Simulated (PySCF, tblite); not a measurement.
# C₆H₁₅BO₂: geometry, infrared bands and NMR shifts

Wanted: the infrared bands and NMR shifts of C₆H₁₅BO₂ (`[BH3-][O+]1C[C@@H](C)[C@H](OC)C1`), by calculation.

Programs: tblite 0.8.0 and PySCF 2.14.0, with density-fitted response routines of our own. Each step states its level of theory. These are calculated values for one molecule in the gas phase, unless marked as measured. Atoms count from 0, in the outputs and in this text.

## (1) Starting geometry

24 atoms, charge 0, multiplicity 1; geometry from: force field or distance geometry start.

Bonds of the start (Å): B0–O1 1.45, O1–C2 1.41, C2–C3 1.49, C3–C4 1.49, C3–C5 1.51, C5–O6 1.38, O6–C7 1.41, C5–C8 1.51, C8–O1 1.39, B0–H9 1.20, B0–H10 1.19, B0–H11 1.22, C2–H12 1.09, C2–H13 1.10, C3–H14 1.12, C4–H15 1.11, C4–H16 1.12, C4–H17 1.11, C5–H18 1.10, C7–H19 1.12, C7–H20 1.12, C7–H21 1.11, C8–H22 1.11, C8–H23 1.12.

## (2) Geometry optimisation with GFN2-xTB

What the job is given:

```
{"job": {"kind": "relax", "xc": "GFN2-xTB", "basis": "xTB"}, "charge": 0, "multiplicity": 1}
B     -2.887400     0.701900    -0.280100
O     -1.530300     0.455900    -0.724600
C     -1.218900    -0.877700    -0.380400
C      0.134800    -0.880700     0.237800
C      0.984100    -2.063000    -0.081500
C      0.679600     0.441100    -0.240100
O      1.724700     0.910800     0.526300
C      2.872800     1.071500    -0.267500
C     -0.573200     1.267900    -0.117700
H     -3.592400     1.135800    -1.145300
H     -2.969300     1.473200     0.622600
H     -3.366800    -0.327400     0.154700
H     -1.199900    -1.473600    -1.298200
H     -1.973400    -1.312400     0.298800
H      0.002600    -0.762000     1.341800
H      1.586500    -1.867900    -0.987700
H      1.656600    -2.339700     0.773300
H      0.333700    -2.946200    -0.273800
H      1.005900     0.312600    -1.283400
H      3.703000     1.448000     0.380900
H      2.680900     1.838100    -1.060500
H      3.193700     0.113100    -0.726500
H     -0.467600     2.263600    -0.594100
H     -0.791200     1.436900     0.966200
```

On the command line:

```
$ OMP_NUM_THREADS=1 python probes_run.py task.json out
```

One launch serves the whole session: the jobs run in the order shown.

Log:

```text
step      E/eV     max force
  0    -811.44994    3.922
  1    -811.80889    2.080
  2    -811.98202    0.808
  3    -812.07921    0.734
  4    -812.14631    0.630
  5    -812.19052    0.538
  6    -812.23224    0.500
  7    -812.27804    0.486
  8    -812.31834    0.434
  9    -812.34653    0.294
 10    -812.36317    0.284
 11    -812.37172    0.201
 12    -812.37767    0.163
 13    -812.38281    0.132
 14    -812.38726    0.164
 15    -812.39204    0.181
 16    -812.39688    0.156
 17    -812.40096    0.149
 18    -812.40414    0.105
 19    -812.40696    0.125
 20    -812.40965    0.117
 21    -812.41207    0.104
 22    -812.41418    0.091
 23    -812.41639    0.082
 24    -812.41920    0.131
 25    -812.42253    0.137
 26    -812.42603    0.147
 27    -812.42968    0.153
 28    -812.43405    0.140
 29    -812.43995    0.173
 30    -812.44731    0.209
 31    -812.45489    0.238
 32    -812.46210    0.227
 33    -812.46843    0.204
 34    -812.46828    0.445
 35    -812.48005    0.198
 36    -812.48462    0.148
 37    -812.49165    0.114
 38    -812.49368    0.116
 39    -812.49737    0.101
 40    -812.49896    0.096
 41    -812.50102    0.087
 42    -812.50269    0.077
 43    -812.50419    0.085
 44    -812.50528    0.095
 45    -812.50636    0.084
 46    -812.50783    0.088
 47    -812.51018    0.079
 48    -812.51205    0.079
 49    -812.51375    0.081
 50    -812.51589    0.082
 51    -812.51836    0.093
 52    -812.52119    0.122
 53    -812.52229    0.190
 54    -812.52674    0.110
 55    -812.52981    0.115
 56    -812.53514    0.138
 57    -812.53816    0.135
 58    -812.54194    0.145
 59    -812.54588    0.156
 60    -812.54991    0.125
 61    -812.55157    0.166
 62    -812.55559    0.153
 63    -812.55823    0.146
 64    -812.56371    0.142
 65    -812.56621    0.147
 66    -812.57192    0.144
 67    -812.57550    0.135
 68    -812.57951    0.132
 69    -812.58272    0.170
 70    -812.58616    0.131
 71    -812.58938    0.095
 72    -812.59103    0.084
 73    -812.59228    0.081
 74    -812.59353    0.066
 75    -812.59438    0.070
 76    -812.59520    0.071
 77    -812.59597    0.082
 78    -812.59667    0.046
 79    -812.59707    0.044
 80    -812.59742    0.051
 81    -812.59793    0.062
 82    -812.59853    0.061
 83    -812.59905    0.054
 84    -812.59941    0.045
 85    -812.59970    0.053
 86    -812.60000    0.052
 87    -812.60029    0.038
 88    -812.60057    0.048
 89    -812.60087    0.049
 90    -812.60120    0.043
 91    -812.60153    0.038
 92    -812.60182    0.034
 93    -812.60205    0.040
 94    -812.60228    0.038
 95    -812.60251    0.041
 96    -812.60273    0.032
 97    -812.60294    0.026
 98    -812.60323    0.043
 99    -812.60369    0.068
100    -812.60443    0.084
101    -812.60541    0.082
102    -812.60650    0.067
103    -812.60750    0.062
104    -812.60833    0.066
105    -812.60904    0.069
106    -812.60964    0.055
107    -812.61025    0.057
108    -812.61093    0.083
109    -812.61171    0.083
110    -812.61257    0.088
111    -812.61353    0.069
112    -812.61456    0.061
113    -812.61565    0.068
114    -812.61650    0.058
115    -812.61722    0.063
116    -812.61779    0.040
117    -812.61851    0.054
118    -812.61885    0.049
119    -812.61928    0.037
120    -812.61959    0.043
121    -812.61997    0.039
122    -812.62050    0.059
123    -812.62130    0.069
124    -812.62241    0.072
125    -812.62379    0.087
126    -812.62527    0.086
127    -812.62639    0.082
128    -812.62727    0.055
129    -812.62793    0.052
130    -812.62869    0.055
131    -812.62934    0.059
132    -812.63062    0.082
133    -812.63241    0.110
134    -812.63529    0.123
135    -812.63773    0.169
136    -812.64084    0.174
137    -812.64413    0.169
138    -812.64836    0.152
139    -812.65426    0.147
140    -812.66177    0.224
141    -812.66268    0.238
142    -812.67028    0.235
143    -812.67421    0.127
144    -812.67697    0.099
145    -812.68047    0.161
146    -812.68242    0.083
147    -812.68402    0.075
148    -812.68565    0.086
149    -812.68732    0.097
150    -812.68920    0.083
151    -812.69062    0.081
152    -812.69202    0.071
153    -812.69322    0.096
154    -812.69432    0.065
155    -812.69536    0.069
156    -812.69661    0.074
157    -812.69745    0.059
158    -812.69860    0.057
159    -812.69947    0.044
160    -812.70002    0.047
161    -812.70045    0.043
162    -812.70080    0.034
163    -812.70105    0.034
164    -812.70126    0.037
165    -812.70146    0.034
166    -812.70167    0.028
167    -812.70184    0.022
168    -812.70199    0.026
169    -812.70213    0.030
170    -812.70228    0.031
171    -812.70246    0.031
172    -812.70268    0.030
173    -812.70292    0.034
174    -812.70313    0.035
175    -812.70334    0.034
176    -812.70354    0.032
177    -812.70376    0.033
178    -812.70402    0.043
179    -812.70432    0.045
180    -812.70466    0.048
181    -812.70503    0.039
182    -812.70539    0.033
183    -812.70566    0.030
184    -812.70585    0.025
185    -812.70599    0.024
186    -812.70616    0.027
187    -812.70637    0.028
188    -812.70662    0.033
189    -812.70686    0.027
190    -812.70704    0.026
191    -812.70719    0.023
192    -812.70733    0.022
193    -812.70751    0.026
194    -812.70772    0.026
195    -812.70795    0.030
196    -812.70815    0.040
197    -812.70835    0.044
198    -812.70855    0.033
199    -812.70878    0.025
200    -812.70890    0.023
201    -812.70902    0.019
202    -812.70912    0.018
203    -812.70922    0.018
204    -812.70932    0.017
205    -812.70943    0.018
206    -812.70955    0.020
207    -812.70968    0.024
208    -812.70983    0.031
209    -812.71002    0.033
210    -812.71029    0.037
211    -812.71070    0.039
212    -812.71121    0.040
213    -812.71177    0.053
214    -812.71229    0.063
215    -812.71296    0.065
216    -812.71382    0.059
217    -812.71446    0.057
218    -812.71499    0.053
219    -812.71544    0.050
220    -812.71571    0.032
221    -812.71596    0.034
222    -812.71616    0.029
223    -812.71631    0.021
224    -812.71648    0.021
225    -812.71658    0.021
226    -812.71666    0.017
227    -812.71671    0.014
228    -812.71674    0.009
```

It took 1.5 s on 1 thread of Arm Neoverse V2, shared host; peak memory 0.18 GiB.

The steps of the relaxation: (not every step is listed)

```
step  energy from step 0 (eV)  largest force (eV/Å)
   0                   0.0000                3.9217
   1                  -0.3590                2.0797
   2                  -0.5321                0.8081
   3                  -0.6293                0.7344
   4                  -0.6964                0.6299
   5                  -0.7406                0.5381
   6                  -0.7823                0.4999
   7                  -0.8281                0.4858
   8                  -0.8684                0.4345
  29                  -0.9900                0.1731
  50                  -1.0660                0.0819
  71                  -1.1394                0.0945
  92                  -1.1519                0.0337
 113                  -1.1657                0.0684
 134                  -1.1854                0.1228
 155                  -1.2454                0.0686
 176                  -1.2536                0.0324
 197                  -1.2584                0.0435
 218                  -1.2650                0.0526
 223                  -1.2664                0.0210
 224                  -1.2665                0.0212
 225                  -1.2666                0.0211
 226                  -1.2667                0.0175
 227                  -1.2668                0.0144
 228                  -1.2668                0.0095
```

Distances of close pairs at the start and the end, largest changes first:

```
  bond  before (Å)  after (Å)  change (Å)
 B0–O1       1.449      1.636      +0.187
 C2–C3       1.488      1.531      +0.043
 C5–C8       1.506      1.547      +0.041
 C3–C5       1.507      1.544      +0.036
C4–H16       1.122      1.088      -0.035
 C3–C4       1.490      1.524      +0.034
C7–H19       1.119      1.088      -0.031
B0–H11       1.216      1.186      -0.030
```

The next job starts from the end point, and lists it.

## (3) Harmonic vibrations with GFN2-xTB

What the job is given:

```
{"job": {"kind": "ir", "xc": "GFN2-xTB", "basis": "xTB"}, "charge": 0, "multiplicity": 1}
B     -2.827555     0.792398    -0.498559
O     -1.377123     0.039981    -0.587216
C     -1.112626    -0.859245     0.479353
C      0.360950    -1.228868     0.291668
C      0.529401    -2.397772    -0.672134
C      0.965965     0.077391    -0.266307
O      1.754928     0.675728     0.733482
C      2.546820     1.748469     0.283413
C     -0.272284     0.925384    -0.640260
H     -2.855454     1.470643    -1.472079
H     -2.822451     1.416588     0.518734
H     -3.610188    -0.098779    -0.510254
H     -1.795868    -1.702000     0.378820
H     -1.283198    -0.361972     1.441848
H      0.838423    -1.455669     1.246153
H      0.035960    -2.180941    -1.616994
H      1.583048    -2.589252    -0.861404
H      0.088495    -3.297172    -0.249508
H      1.587575    -0.121717    -1.152662
H      3.142566     2.066169     1.136544
H      1.935920     2.587418    -0.066456
H      3.212359     1.431614    -0.528740
H     -0.237714     1.352489    -1.643078
H     -0.399682     1.728877     0.096658
```

Log:

```text
mode    cm-1     km/mol
  1      43.9      1.74
  2      98.0      4.88
  3     107.9     11.22
  4     176.0      0.27
  5     183.3      4.52
  6     206.3      4.32
  7     233.2      3.58
  8     256.4      6.36
  9     302.6      2.75
 10     324.5      7.75
 11     349.6      0.71
 12     404.8     13.43
 13     468.5      9.21
 14     502.1      0.91
 15     656.7     10.56
 16     721.8     28.09
 17     864.1     10.17
 18     872.9     10.12
 19     897.9     40.72
 20     929.1     13.54
 21     949.1     19.90
 22     959.1     47.99
 23     992.0     29.39
 24    1001.4     14.07
 25    1042.6      8.17
 26    1060.1     29.97
 27    1102.7     33.75
 28    1117.1     60.22
 29    1127.3     19.22
 30    1134.5     12.16
 31    1136.5     12.57
 32    1141.0    199.73
 33    1166.7      8.83
 34    1192.8      9.14
 35    1218.9     15.97
 36    1241.2     36.04
 37    1242.3     33.20
 38    1249.0      8.66
 39    1259.5     10.01
 40    1283.8      1.85
 41    1297.1      3.38
 42    1313.5      5.16
 43    1341.7     11.78
 44    1405.7      0.15
 45    1410.9      4.54
 46    1458.0      3.17
 47    1464.6      8.54
 48    1470.4      2.40
 49    1487.4      4.43
 50    1495.1      2.57
 51    1499.6      5.40
 52    2429.5    242.43
 53    2499.0    232.17
 54    2505.9    185.52
 55    2856.1     46.02
 56    2908.3     44.97
 57    2914.0     19.42
 58    2919.7     34.09
 59    2934.7     44.75
 60    2992.8      9.79
 61    2997.9     19.22
 62    3012.2     11.12
 63    3032.0     12.62
 64    3039.9     29.42
 65    3040.0     26.08
 66    3046.2     22.15
```

It took 0.82 s on 1 thread of Arm Neoverse V2, shared host; peak memory 0.18 GiB.

Which atoms move in the most intense modes:

```
cm⁻¹  km/mol                                 atoms
 959    48.0             C2 27 %, C8 20 %, O1 20 %
1117    60.2                      O6 17 %, C7 14 %
1141   199.7  H10 32 %, H11 27 %, H9 26 %, B0 10 %
2430   242.4                              H10 92 %
2499   232.2                               H9 86 %
2506   185.5                              H11 87 %
2856    46.0                              H18 93 %
2908    45.0                    H21 75 %, H20 15 %
```

(Continued in part 2 of 2.)
